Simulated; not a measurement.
**Al2ZnTe4, 7 atoms: time against threads**

Wanted: the time that a single point at PBE takes for Al2ZnTe4, and how the time changes with the share of the machine.

Program: an electronic-structure code (single point, PBE, plane waves PAW). Host: Intel Xeon 6975P-C (Granite Rapids), 96 cores, 190 hardware threads, 362 GiB; it was booked for these runs alone, one at a time. Each run is timed once from launch to exit, start-up included.

### 1 What is computed

The cell holds 7 atoms in 217 Å³.

### 2 Baseline

The input, input.yaml:

```yaml
crystal:
  lattice:
    - [-3.016331, 3.016331, 5.952656]
    - [3.016331, -3.016331, 5.952656]
    - [3.016331, 3.016331, -5.952656]
  atoms:
    - { symbol: Al, position: [0.250000, 0.750000, 0.500000] }
    - { symbol: Al, position: [0.500000, 0.500000, 0.000000] }
    - { symbol: Zn, position: [0.000000, 0.000000, 0.000000] }
    - { symbol: Te, position: [0.627315, 0.131884, 0.022996] }
    - { symbol: Te, position: [0.395682, 0.372685, 0.504570] }
    - { symbol: Te, position: [0.868116, 0.891112, 0.495430] }
    - { symbol: Te, position: [0.108888, 0.604318, 0.977004] }
kpoints:
  mp_grid: { grid: [3, 3, 4] }
hamiltonian:
  xc: pbe
magnetization: { noncollinear: true, spin_orbit: true }
scf:
  occupations: { method: fixed }
output: { eigenvalues: true }
```

Command:

```
$ dft run input.yaml --threads 64 --backend cpu --events-out ev --progress --plain --runs-dir out
```

### 3 On 8 threads

input.yaml is that of step 2.

(Steps that only read results are left out.)

**Question.** How long do these runs take on this host, and what pays? Wanted: reference; fastest over threads; speed-up from 8 to 64 threads.

The runs gave:

| quantity | value |
| --- | --- |
| reference | 3.3 s on 64 threads |
| fastest over threads | 3.3 s on 64 |
| speed-up from 8 to 64 threads | 2.4 (30 % efficient) |

Going from 8 to 64 threads cuts the time by a factor of 2.4, 30 % of the ideal. In the reference run the eigensolver takes 69 % of the time. The figures hold for this build, input and host.
